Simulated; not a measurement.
# MgSe5: one candidate of a structure search

The task: take a trial cell of MgSe5 to zero force and stress.

Program: an electronic-structure code. Level of theory: DFT PBE, scalar-relativistic, plane waves, PAW. These are calculated values, not measurements.

## Step 1: The system as given

Symmetry: P6/mmm, No. 191, hexagonal system. Conventional cell: a = 6.233 Å, b = 6.233 Å, c = 5.090 Å, α = 90.00°, β = 90.00°, γ = 120.00°. Mg (site symmetry 6/mmm) is surrounded by 18 Se at 3.60 to 4.02 Å. Around Se (site symmetry -6m2) lie 9 Se at 3.12 to 3.60 Å and 3 Mg at 3.60 Å. Se (site symmetry mmm) is surrounded by 8 Se at 3.12 Å and 4 Mg at 4.02 Å.

Coordinates:

```
Mg Se
1.0
     6.23336    0.00000    0.00000
    -3.11668    5.39825    0.00000
     0.00000    0.00000    5.09045
Mg Se
1 5
Direct
  0.00000 0.00000 0.00000
  0.33333 0.66667 0.00000
  0.66667 0.33333 0.00000
  0.50000 0.00000 0.50000
  0.50000 0.50000 0.50000
  0.00000 0.50000 0.50000
```

The cell is invented: species swapped into a database cell of ErNi5 (P6/mmm, No. 191), with Mg on the Er sites and Se on the Ni sites. Lengths come from tabulated atomic sizes and are only a guess.

## Step 2: The guess as it stands, on a coarse mesh

The input, input.yaml:

```yaml
crystal:
  lattice:
    - [6.23336497, 0.0, 0.0]
    - [-3.11668248, 5.39825241, 0.0]
    - [0.0, 0.0, 5.09045189]
  atoms:
    - { symbol: Mg, position: [0.0, 0.0, 0.0] }
    - { symbol: Se, position: [0.33333333, 0.66666667, 0.0] }
    - { symbol: Se, position: [0.66666667, 0.33333333, 0.0] }
    - { symbol: Se, position: [0.5, 0.0, 0.5] }
    - { symbol: Se, position: [0.5, 0.5, 0.5] }
    - { symbol: Se, position: [0.0, 0.5, 0.5] }
basis:
  ecutwfc: 420
kpoints:
  mp_grid: { grid: [3, 3, 4] }
hamiltonian:
  xc: pbe
scf:
  occupations: { method: gaussian, width: 0.1 }
  lower_state_search: "off"
output:
  forces: true
  stress: true
  eigenvalues: true
```

On the command line:

```sh
> dft run input.yaml --threads 1 --pin off --max-ram 2048MiB --backend cpu --events-out ev --progress --plain --runs-dir out
```

The program printed, cut to the lines that bear on the results:

```text
[...]
SCF converged after 7 iterations
Free energy (F): -29266.056941 eV
[...]
E sigma→0 (E₀):  -29266.047193 eV
Entropy (-TS):   -0.019496 eV (-3.249 meV/atom)
Fermi energy:    6.077481 eV
[...]
--- Forces (eV/Å), atoms counted from 1 ---
  atom   1  Mg     0.00000000     0.00000000     0.00000000
  atom   2  Se     0.00000000     0.00000000     0.00000000
  atom   3  Se    -0.00000000    -0.00000000     0.00000000
  atom   4  Se     0.00000000     0.00000000     0.00000000
  atom   5  Se     0.00000000     0.00000000     0.00000000
  atom   6  Se    -0.00000000     0.00000000     0.00000000
[...]
--- Stress (GPa, compression-positive) ---
       -5.359432      -0.000000      -0.000000
       -0.000000      -5.359432       0.000000
       -0.000000       0.000000      -9.491007
  P = ⅓ Tr σ = -6.7366 GPa (-67.366 kbar)
--- Band table (eV; the first three rows and the last of 9) ---
[...]
```

Wall time 4.4 s (1 thread of Intel Xeon Platinum 8259CL at 2.50GHz (Skylake/Cascade Lake), shared host); peak memory 0.47 GiB.

Read-out: pressure -6.7 GPa, largest force 0.00 eV/Å, gap on this mesh none (metal). A cheap, loose relaxation comes first.

## Step 3: Coarse relaxation

input.yaml, as its differences from that of step 2:

```diff
@@ -25 +25,6 @@
   eigenvalues: true
+relax:
+  adjacent_minimum: "off"
+  f_tol: 0.04
+  max_steps: 70
+  cell: { stress_tol: 0.4 }
```

On the command line:

```sh
> dft run input.yaml --threads 1 --pin off --max-ram 2048MiB --backend cpu --events-out ev --progress --plain --runs-dir out
```

The program printed:

```text
Warning: RAYON_NUM_THREADS=1 ignored (pool sized by the plan → 1); use --threads N
Engine: dft, x86_64-unknown-linux-gnu
Pseudopotentials: kind: paw
Pseudopotential: Mg, paw, valence charge 10, recommended cutoff 420 eV (normal), Mg.paw
Pseudopotential: Se, paw, valence charge 16, recommended cutoff 420 eV (normal), Se.paw
Functional definition: PBE
  parameter kappa = 0.804
  parameter beta = 0.06672455060314922
  exchange = pbe_x(kappa = kappa, mu = beta*pi^2/3)
  correlation = pbe_c(beta = beta)
Crystal: 6 atoms, lattice volume = 171.290 Å³
Basis set: ecut = 420 eV, 3389 PW (Γ), exchange–correlation on 90×90×72 points (8 copies of the dense FFT grid, shifted against one another)
Bands: 54, of which v1, the nominal top of the filled ones, is band 45 counted from 1 (44 counted from 0)
Symmetry: 24 space group operations
Space group: P6/mmm (ITA 191), of the structure as read, at distance tolerance 5.6e-5 Å
k-points: 9 of 36
Non-local potential: Mg, projectors of the file, l = 0: 3, l = 1: 2, l = 2: 1
Non-local potential: Se, projectors of the file, l = 0: 2, l = 1: 2, l = 2: 3, l = 3: 1
PAW form: soft (Blöchl's): semilocal exchange-correlation on the pseudo side does not see the compensation charge
PAW one-centre angular grid: Mg, 110 points (default); XC on 64 Gauss nodes
PAW one-centre angular grid: Se, 590 points (default); XC on 64 Gauss nodes
Initial density: superposition of atomic densities (neutral atoms: chi_scale 0, normalization atom), corrected by the library's trained network
Initial wavefunctions: pseudopotential atomic-orbital guess
Functional: x = pbe(κ = 0.804, μ = 0.2195149727645171), c = pbe(β = 0.06672455060314922)
SCF iter   1: F=—  HF=-29266.072388 eV  |F-HF|=—  |Δ(HF+E_count)|=         —  Δρ=4.29e-3  dr2=7.79e-2  ethr=1.77e-3  ⟨swp⟩=7.6  Hψ=1782  notcnv=0
preconditioner: auto → LDOS  [insulator: Δε(μ)=0.265 eV  Ē_g=8.224 eV  σ=0.100 eV  W_gap=0.53  n_scr=44 (ndim 8)  ℏωp=16.0 eV  f_vac=0.053  D(μ)=4.28/eV (n_scr^D=26)  ε∞_Penn≈4.8  β→1.0]
SCF iter   2: F=—  HF=-29266.063479 eV  |F-HF|=—  |Δ(HF+E_count)|=   8.91e-3  Δρ=2.75e-3  dr2=2.60e-2  ethr=8.66e-5  ⟨swp⟩=2.1  Hψ=750  notcnv=0  defer=18
SCF iter   3: F=—  HF=-29266.057136 eV  |F-HF|=—  |Δ(HF+E_count)|=   6.34e-3  Δρ=4.97e-4  dr2=9.61e-4  ethr=2.89e-5  ⟨swp⟩=2.0  Hψ=642  notcnv=0  defer=18
SCF iter   4: F=—  HF=-29266.057031 eV  |F-HF|=—  |Δ(HF+E_count)|=   1.05e-4  Δρ=1.92e-4  dr2=1.95e-4  ethr=1.07e-6  ⟨swp⟩=2.4  Hψ=707  notcnv=0  defer=18
SCF iter   5: F=—  HF=-29266.056997 eV  |F-HF|=—  |Δ(HF+E_count)|=   3.33e-5  Δρ=3.62e-5  dr2=2.06e-6  ethr=2.17e-7  ⟨swp⟩=2.0  Hψ=500  notcnv=0  defer=18
SCF iter   6: F=—  HF=-29266.056941 eV  |F-HF|=—  |Δ(HF+E_count)|=   5.66e-5  Δρ=1.20e-5  dr2=3.15e-7  ethr=2.29e-9  ⟨swp⟩=2.1  Hψ=808  notcnv=0  defer=18
SCF iter   7: F=-29266.056941 eV  HF=-29266.056941 eV  |F-HF|=4.00e-9  |Δ(HF+E_count)|=   1.16e-7  Δρ=2.22e-6  dr2=6.23e-9  ethr=1.11e-10  ⟨swp⟩=8.7  Hψ=2039  notcnv=0
SCF 1 converged in 7 iterations: F = -29266.056941 eV  dr2 = 6.23e-9
relax step   1: F+E_penalty+E_count = -29266.05694080 eV  Δ(F+E_penalty+E_count) = +0.000e0 eV  max|allowed force component| = 4.934e-17 eV/Å  Δτ_max = 0.0000 Å  P = -6.737 GPa  Ω = 171.290 Å³  (7 SCF iters, dr2 threshold 1.00e-7 eV, accepted)
Crystal: 6 atoms, lattice volume = 155.095 Å³
Basis set: ecut = 420 eV, 2987 PW (Γ), exchange–correlation on 90×90×72 points (8 copies of the dense FFT grid, shifted against one another)
Initial density: handed on by an earlier stage of this run
Initial wavefunctions: those handed on with the density
iter 1 solved again at ethr=5.98e-5 eV; its pass at ethr=3.10e-3 eV (dr2=5.38e-2 eV) is discarded
SCF iter   1: F=—  HF=-29266.713087 eV  |F-HF|=—  |Δ(HF+E_count)|=         —  Δρ=3.20e-3  dr2=5.30e-2  ethr=5.98e-5  ⟨swp⟩=1.1  Hψ=2181  notcnv=0
preconditioner: auto → LDOS  [metal: Δε(μ)=0.032 eV  Ē_g=8.581 eV  σ=0.100 eV  W_gap=0.18  n_scr=44 (ndim 8)  ℏωp=16.9 eV  f_vac=0.044  D(μ)=2.37/eV (n_scr^D=8)  β→1.0]
SCF iter   2: F=—  HF=-29266.722596 eV  |F-HF|=—  |Δ(HF+E_count)|=   9.51e-3  Δρ=3.95e-3  dr2=9.27e-2  ethr=5.89e-5  ⟨swp⟩=3.0  Hψ=1004  notcnv=0
SCF iter   3: F=—  HF=-29266.697476 eV  |F-HF|=—  |Δ(HF+E_count)|=   2.51e-2  Δρ=8.12e-4  dr2=3.23e-3  ethr=5.89e-5  ⟨swp⟩=2.1  Hψ=641  notcnv=0  defer=7
SCF iter   4: F=—  HF=-29266.696800 eV  |F-HF|=—  |Δ(HF+E_count)|=   6.76e-4  Δρ=1.34e-4  dr2=6.32e-5  ethr=3.59e-6  ⟨swp⟩=2.0  Hψ=828  notcnv=0  defer=7
SCF iter   5: F=—  HF=-29266.696787 eV  |F-HF|=—  |Δ(HF+E_count)|=   1.33e-5  Δρ=4.12e-5  dr2=2.74e-6  ethr=7.02e-8  ⟨swp⟩=2.0  Hψ=815  notcnv=0  defer=7
SCF iter   6: F=-29266.696787 eV  HF=-29266.696787 eV  |F-HF|=2.37e-7  |Δ(HF+E_count)|=   3.23e-7  Δρ=1.16e-5  dr2=3.68e-7  ethr=6.67e-10  ⟨swp⟩=8.1  Hψ=2206  notcnv=0
SCF 2 converged in 6 iterations: F = -29266.696787 eV  dr2 = 3.68e-7
relax step   2: F+E_penalty+E_count = -29266.69678712 eV  Δ(F+E_penalty+E_count) = -6.398e-1 eV  max|allowed force component| = 6.168e-17 eV/Å  Δτ_max = 0.0000 Å  P = -4.047 GPa  Ω = 155.095 Å³  energy of the carried Pulay correction = +6.547e-4 eV  (6 SCF iters, dr2 threshold 6.00e-7 eV, accepted)
Crystal: 6 atoms, lattice volume = 143.696 Å³
Basis set: ecut = 420 eV, 2817 PW (Γ), exchange–correlation on 90×90×72 points (8 copies of the dense FFT grid, shifted against one another)
iter 1 solved again at ethr=4.06e-5 eV; its pass at ethr=3.10e-3 eV (dr2=3.65e-2 eV) is discarded
SCF iter   1: F=—  HF=-29266.954558 eV  |F-HF|=—  |Δ(HF+E_count)|=         —  Δρ=2.88e-3  dr2=3.57e-2  ethr=4.06e-5  ⟨swp⟩=2.0  Hψ=2474  notcnv=0
preconditioner: auto → LDOS  [insulator: Δε(μ)=0.394 eV  Ē_g=8.976 eV  σ=0.100 eV  W_gap=0.68  n_scr=44 (ndim 8)  ℏωp=17.5 eV  f_vac=0.034  D(μ)=2.92/eV (n_scr^D=20)  ε∞_Penn≈4.8  β→1.0]
SCF iter   2: F=—  HF=-29266.946527 eV  |F-HF|=—  |Δ(HF+E_count)|=   8.03e-3  Δρ=1.64e-3  dr2=7.91e-3  ethr=3.97e-5  ⟨swp⟩=2.0  Hψ=971  notcnv=0
SCF iter   3: F=—  HF=-29266.944782 eV  |F-HF|=—  |Δ(HF+E_count)|=   1.75e-3  Δρ=3.92e-4  dr2=4.26e-4  ethr=8.79e-6  ⟨swp⟩=2.0  Hψ=883  notcnv=0
SCF iter   4: F=—  HF=-29266.944713 eV  |F-HF|=—  |Δ(HF+E_count)|=   6.95e-5  Δρ=1.10e-4  dr2=3.44e-5  ethr=4.73e-7  ⟨swp⟩=3.0  Hψ=875  notcnv=0
SCF iter   5: F=—  HF=-29266.944708 eV  |F-HF|=—  |Δ(HF+E_count)|=   4.44e-6  Δρ=2.96e-5  dr2=1.54e-6  ethr=3.82e-8  ⟨swp⟩=2.0  Hψ=820  notcnv=0
SCF iter   6: F=-29266.944709 eV  HF=-29266.944710 eV  |F-HF|=1.89e-8  |Δ(HF+E_count)|=   1.32e-6  Δρ=5.61e-6  dr2=5.63e-8  ethr=6.67e-10  ⟨swp⟩=7.8  Hψ=2184  notcnv=0
SCF 3 converged in 6 iterations: F = -29266.944709 eV  dr2 = 5.63e-8
relax step   3: F+E_penalty+E_count = -29266.94470950 eV  Δ(F+E_penalty+E_count) = -2.479e-1 eV  max|allowed force component| = 5.435e-17 eV/Å  Δτ_max = 0.0000 Å  P = -0.538 GPa  Ω = 143.696 Å³  energy of the carried Pulay correction = +1.161e-3 eV  (6 SCF iters, dr2 threshold 6.00e-7 eV, accepted)
Crystal: 6 atoms, lattice volume = 141.868 Å³
Basis set: ecut = 420 eV, 2781 PW (Γ), exchange–correlation on 90×90×72 points (8 copies of the dense FFT grid, shifted against one another)
iter 1 solved again at ethr=3.09e-6 eV; its pass at ethr=3.10e-3 eV (dr2=2.78e-3 eV) is discarded
SCF iter   1: F=—  HF=-29266.958110 eV  |F-HF|=—  |Δ(HF+E_count)|=         —  Δρ=1.32e-3  dr2=2.82e-3  ethr=3.09e-6  ⟨swp⟩=2.0  Hψ=2747  notcnv=0
preconditioner: auto → LDOS  [insulator: Δε(μ)=0.131 eV  Ē_g=9.092 eV  σ=0.100 eV  W_gap=0.56  n_scr=44 (ndim 8)  ℏωp=17.6 eV  f_vac=0.030  D(μ)=2.00/eV (n_scr^D=8)  ε∞_Penn≈4.8  β→1.0]
SCF iter   2: F=—  HF=-29266.957444 eV  |F-HF|=—  |Δ(HF+E_count)|=   6.67e-4  Δρ=4.02e-4  dr2=2.60e-4  ethr=3.09e-6  ⟨swp⟩=2.0  Hψ=656  notcnv=0
SCF iter   3: F=—  HF=-29266.957412 eV  |F-HF|=—  |Δ(HF+E_count)|=   3.14e-5  Δρ=1.33e-4  dr2=5.29e-5  ethr=2.89e-7  ⟨swp⟩=2.0  Hψ=866  notcnv=0
SCF iter   4: F=—  HF=-29266.957398 eV  |F-HF|=—  |Δ(HF+E_count)|=   1.42e-5  Δρ=3.77e-5  dr2=3.29e-6  ethr=5.88e-8  ⟨swp⟩=2.0  Hψ=839  notcnv=0
SCF iter   5: F=-29266.957397 eV  HF=-29266.957397 eV  |F-HF|=2.81e-7  |Δ(HF+E_count)|=   4.39e-7  Δρ=1.10e-5  dr2=3.44e-7  ethr=6.67e-10  ⟨swp⟩=7.3  Hψ=2249  notcnv=0
SCF 4 converged in 5 iterations: F = -29266.957397 eV  dr2 = 3.44e-7
relax step   4: F+E_penalty+E_count = -29266.95739719 eV  Δ(F+E_penalty+E_count) = -1.269e-2 eV  max|allowed force component| = 4.086e-17 eV/Å  Δτ_max = 0.0000 Å  P = +0.409 GPa  Ω = 141.868 Å³  energy of the carried Pulay correction = +1.251e-3 eV  (5 SCF iters, dr2 threshold 6.00e-7 eV, accepted)
Crystal: 6 atoms, lattice volume = 142.849 Å³
iter 1 solved again at ethr=3.19e-7 eV; its pass at ethr=3.10e-3 eV (dr2=2.87e-4 eV) is discarded
SCF iter   1: F=—  HF=-29266.958900 eV  |F-HF|=—  |Δ(HF+E_count)|=         —  Δρ=2.39e-4  dr2=2.76e-4  ethr=3.19e-7  ⟨swp⟩=3.0  Hψ=2298  notcnv=0
preconditioner: auto → LDOS  [insulator: Δε(μ)=0.121 eV  Ē_g=9.063 eV  σ=0.100 eV  W_gap=0.53  n_scr=44 (ndim 8)  ℏωp=17.6 eV  f_vac=0.030  D(μ)=2.09/eV (n_scr^D=8)  ε∞_Penn≈4.8  β→1.0]
SCF iter   2: F=—  HF=-29266.958830 eV  |F-HF|=—  |Δ(HF+E_count)|=   7.03e-5  Δρ=1.18e-4  dr2=2.81e-5  ethr=3.07e-7  ⟨swp⟩=2.0  Hψ=887  notcnv=0
SCF iter   3: F=—  HF=-29266.958823 eV  |F-HF|=—  |Δ(HF+E_count)|=   6.66e-6  Δρ=2.81e-5  dr2=2.69e-6  ethr=3.13e-8  ⟨swp⟩=2.0  Hψ=888  notcnv=0
SCF iter   4: F=-29266.958823 eV  HF=-29266.958823 eV  |F-HF|=3.19e-7  |Δ(HF+E_count)|=   3.12e-7  Δρ=1.05e-5  dr2=3.94e-7  ethr=6.67e-10  ⟨swp⟩=7.7  Hψ=2206  notcnv=0
SCF 5 converged in 4 iterations: F = -29266.958823 eV  dr2 = 3.94e-7
relax step   5: F+E_penalty+E_count = -29266.95882275 eV  Δ(F+E_penalty+E_count) = -1.426e-3 eV  max|allowed force component| = 5.204e-17 eV/Å  Δτ_max = 0.0000 Å  P = +0.004 GPa  Ω = 142.849 Å³  energy of the carried Pulay correction = +1.206e-3 eV  (4 SCF iters, dr2 threshold 6.00e-7 eV, accepted)
Basis set: ecut = 420 eV, 2781 PW (Γ), exchange–correlation on 90×90×64 points (8 copies of the dense FFT grid, shifted against one another)
Initial wavefunctions: pseudopotential atomic-orbital guess (no wavefunctions were taken with the density)
iter 1 solved again at ethr=3.96e-8 eV; its pass at ethr=3.10e-3 eV (dr2=3.56e-5 eV) is discarded
SCF iter   1: F=—  HF=-29266.957489 eV  |F-HF|=—  |Δ(HF+E_count)|=         —  Δρ=6.12e-5  dr2=9.95e-7  ethr=3.96e-8  ⟨swp⟩=3.0  Hψ=2874  notcnv=0
preconditioner: auto → LDOS  [insulator: Δε(μ)=0.116 eV  Ē_g=9.060 eV  σ=0.100 eV  W_gap=0.52  n_scr=44 (ndim 8)  ℏωp=17.6 eV  f_vac=0.031  D(μ)=2.14/eV (n_scr^D=8)  ε∞_Penn≈4.8  β→1.0]
SCF iter   2: F=—  HF=-29266.957457 eV  |F-HF|=—  |Δ(HF+E_count)|=   3.18e-5  Δρ=1.67e-5  dr2=5.92e-7  ethr=1.11e-9  ⟨swp⟩=3.1  Hψ=1027  notcnv=0
SCF iter   3: F=—  HF=-29266.957455 eV  |F-HF|=—  |Δ(HF+E_count)|=   1.63e-6  Δρ=5.53e-6  dr2=4.22e-8  ethr=6.58e-10  ⟨swp⟩=2.1  Hψ=883  notcnv=0
SCF iter   4: F=-29266.957455 eV  HF=-29266.957455 eV  |F-HF|=9.02e-10  |Δ(HF+E_count)|=   8.99e-9  Δρ=1.09e-6  dr2=1.64e-9  ethr=4.27e-12  ⟨swp⟩=4.1  Hψ=2164  notcnv=0
SCF 6 converged in 4 iterations: F = -29266.957455 eV  dr2 = 1.64e-9
relax step   6: F+E_penalty+E_count = -29266.95745506 eV  Δ(F+E_penalty+E_count) = +1.368e-3 eV  max|allowed force component| = 5.204e-17 eV/Å  Δτ_max = 0.0000 Å  P = +0.006 GPa  Ω = 142.849 Å³  stress off target by 1.01e-2 GPa  SCF on the basis re-selected at this cell (its energy is not comparable with the rows above)  (4 SCF iters)
basis re-selected at this cell: Δ(F+E_penalty+E_count) = +1.368e-3 eV, ΔP = +0.002 GPa vs the last step (what re-selecting the basis moved, of the pressure what is left beyond the Pulay correction that the steps carried, after the strain that the cell walked since its last selection, with what the two solves' SCF thresholds leave and, on support functions, any second-order correction that the steps lacked; it is no measure of the basis error at this ecutwfc). The dense FFT grid was sized anew with the basis: this SCF ran on 45×45×32 points, the steps before it on 45×45×36, so part of this shift can come from that change (see relax.cell in the input reference). This SCF's stress stands 1.01e-2 GPa from its target on what of the cell is left free (relax.cell.stress_tol is 4.00e-1 GPa) and its largest allowed force component is 5.20e-17 eV/Å (relax.f_tol is 4.00e-2 eV/Å): within both
SCF converged after 4 iterations
Free energy (F): -29266.957455 eV
Harris-Foulkes:  -29266.957455 eV  (|F-HF|=9.02e-10)
Internal energy: -29266.946774 eV  (E = F + TS)
E sigma→0 (E₀):  -29266.952114 eV
Entropy (-TS):   -0.010681 eV (-1.780 meV/atom)
Fermi energy:    8.391406 eV
--- Per-component energies (eV) ---
  E_band       = -2268.344947
  E_kinetic    = 658.123834
  E_local      = -14085.010035  (includes V_loc(G=0)·N_el)
  E_nonlocal   = -2874.293245
  E_hartree    = 6750.974475
  E_xc         = -545.711189
  E_vxc        = -522.664234  (∫ρ·V_xc dr)
  E_paw        = -9855.031272  (= ΣΔE_a)
  E_vpaw       = 1053.554796  (= ΣTr[D̂ρ^β])
  E_aug_tail   = -0.002908  (compensation charges beyond the density's cutoff)
  E_ewald      = -9315.996434
  E_smearing   = -0.010681  (= −TS)
  E_closure    = 0.000000  (closes the sum)
  Σ components = -29266.957455   (vs F -29266.957455, Δ=0.00e0)
--- Forces (eV/Å), atoms counted from 1 ---
  atom   1  Mg     0.00000000     0.00000000     0.00000000
  atom   2  Se    -0.00000000    -0.00000000    -0.00000000
  atom   3  Se     0.00000000     0.00000000     0.00000000
  atom   4  Se    -0.00000000     0.00000000     0.00000000
  atom   5  Se    -0.00000000     0.00000000     0.00000000
  atom   6  Se     0.00000000     0.00000000     0.00000000
  max |Σ_I F_I| component: 1.39e-17 eV/Å
--- Stress (GPa, compression-positive) ---
        0.010149      -0.000000      -0.000000
        0.000000       0.010149       0.000000
       -0.000000       0.000000      -0.003068
  P = ⅓ Tr σ = 0.0057 GPa (0.057 kbar)
--- Band table (eV; the first three rows and the last of 9) ---
  k-point 0: bands = ["-68.9325", "-39.9305", "-39.9266", "-39.9245", "-39.9245", "-39.9224", "-39.9224", "-39.8204", "-39.8190", "-39.8170", "-39.8170", "-39.8090", "-39.8090", "-39.8073", "-39.8067", "-39.7874", "-39.7874", "-39.7854", "-39.7854", "-39.7746", "-39.7730", "-39.7730", "-39.6957", "-39.6957", "-39.6953", "-39.6953", "-35.7094", "-35.6800", "-35.6800", "-7.3453", "-4.5016", "-3.9806", "-3.9806", "-2.7176", "2.2810", "3.6179", "3.6179", "3.7402", "5.6700", "5.9349", "5.9349", "6.4618", "6.4618", "7.0258", "8.0030", "8.0030", "9.2721", "10.0127", "10.0127", "12.0608", "14.0126", "14.2092", "14.2092", "14.2178"]
  k-point 1: bands = ["-68.9325", "-39.9305", "-39.9272", "-39.9239", "-39.9239", "-39.9224", "-39.9224", "-39.8200", "-39.8183", "-39.8171", "-39.8171", "-39.8089", "-39.8089", "-39.8073", "-39.8067", "-39.7892", "-39.7892", "-39.7863", "-39.7863", "-39.7750", "-39.7709", "-39.7709", "-39.6959", "-39.6959", "-39.6952", "-39.6952", "-35.7094", "-35.6800", "-35.6800", "-6.9613", "-4.3254", "-3.9335", "-3.8766", "-3.8766", "1.9731", "3.9395", "3.9395", "3.9552", "3.9552", "4.0527", "7.2856", "7.2856", "7.4950", "8.2557", "9.1039", "9.1039", "9.3191", "9.7320", "9.7320", "10.2048", "12.1159", "13.3567", "13.3567", "15.0103"]
  k-point 2: bands = ["-68.9325", "-39.9304", "-39.9279", "-39.9233", "-39.9233", "-39.9225", "-39.9225", "-39.8196", "-39.8176", "-39.8173", "-39.8173", "-39.8087", "-39.8087", "-39.8073", "-39.8067", "-39.7907", "-39.7907", "-39.7871", "-39.7871", "-39.7754", "-39.7691", "-39.7691", "-39.6960", "-39.6960", "-39.6951", "-39.6951", "-35.7095", "-35.6800", "-35.6800", "-6.1394", "-5.3309", "-4.1196", "-3.7640", "-3.7640", "0.9896", "3.0790", "3.0790", "4.4995", "4.4995", "6.3088", "6.3088", "6.6918", "7.5272", "9.0161", "9.3676", "9.8371", "9.8371", "9.9004", "10.5865", "10.8669", "10.8669", "12.7173", "12.7173", "16.5590"]
  k-point 8: bands = ["-68.9325", "-39.9264", "-39.9264", "-39.9256", "-39.9256", "-39.9233", "-39.9223", "-39.8186", "-39.8186", "-39.8174", "-39.8120", "-39.8120", "-39.8087", "-39.8080", "-39.8080", "-39.7910", "-39.7893", "-39.7893", "-39.7869", "-39.7719", "-39.7719", "-39.7691", "-39.6962", "-39.6955", "-39.6955", "-39.6949", "-35.7095", "-35.6800", "-35.6800", "-5.2277", "-5.2277", "-4.7871", "-4.7871", "-3.8403", "2.6388", "3.6570", "3.6570", "4.4275", "4.4275", "5.0275", "7.1154", "7.1154", "7.5296", "7.9986", "8.1106", "9.2459", "9.2459", "9.9756", "9.9756", "11.0793", "12.1446", "13.0925", "13.0925", "15.2107"]
--- Relaxed structure (5 steps of the walk, 5 accepted, 1 SCFs on fresh bases) ---
  F+E_penalty+E_count = -29266.95745506 eV   max|allowed force component| = 5.204e-17 eV/Å   (the final SCF, on the basis selected at the relaxed cell)
  cell:  # Å, volume = 142.8487 Å³
    - [6.051067362502783, -2.8023272139645104e-9, -8.342405408918649e-45]
    - [-3.0255336788245053, 5.240378057339475, 1.560037604233907e-35]
    - [3.931868142671569e-86, 1.471086522440631e-35, 4.5048646038200575]
  atoms:
    - { symbol: Mg, position: [9.106471425106438e-36, -1.1396792400206439e-35, 8.043058733543795e-87] }
    - { symbol: Se, position: [0.33333333333333326, 0.6666666666666665, 0.0] }
    - { symbol: Se, position: [0.6666666666666665, 0.3333333333333333, -1.6704779438076223e-52] }
    - { symbol: Se, position: [0.4999999999999999, -1.4036072462115776e-36, 0.49999999999999994] }
    - { symbol: Se, position: [0.49999999999999994, 0.49999999999999994, 0.49999999999999994] }
    - { symbol: Se, position: [-7.018036225428477e-37, 0.5, 0.49999999999999994] }
```

It took 32 s on 1 thread of Intel Xeon Platinum 8259CL at 2.50GHz (Skylake/Cascade Lake), shared host; peak memory 0.49 GiB.

Step by step:

```csv
step,energy from step 1 (eV/cell),largest force component (eV/Å),pressure (GPa),volume (Å³)
1,0.0000,0.0000,-6.74,171.29
2,-0.6398,0.0000,-4.05,155.09
3,-0.8878,0.0000,-0.54,143.70
4,-0.9005,0.0000,0.41,141.87
5,-0.9019,0.0000,0.00,142.85
6,-0.9005,0.0000,0.01,142.85
```

Step 1 is the start. Step 6 repeats the geometry before it on a plane-wave basis chosen anew for that cell, so its energy need not be comparable with the rows above.

|  | before | after | change |
| --- | --- | --- | --- |
| a (Å) | 6.233 | 6.051 | -2.9 % |
| b (Å) | 6.233 | 6.051 | -2.9 % |
| c (Å) | 5.090 | 4.505 | -11.5 % |
| volume (Å³/atom) | 28.55 | 23.81 | -16.6 % |
| shortest distance (Å) | 3.117 | 2.850 | -8.5 % |
| space group (0.01 Å) | P6/mmm | P6/mmm | same |

The run keeps the 24 symmetry operations of the start, so it could not have lowered the symmetry.

(Part 1 of 3 ends here.)
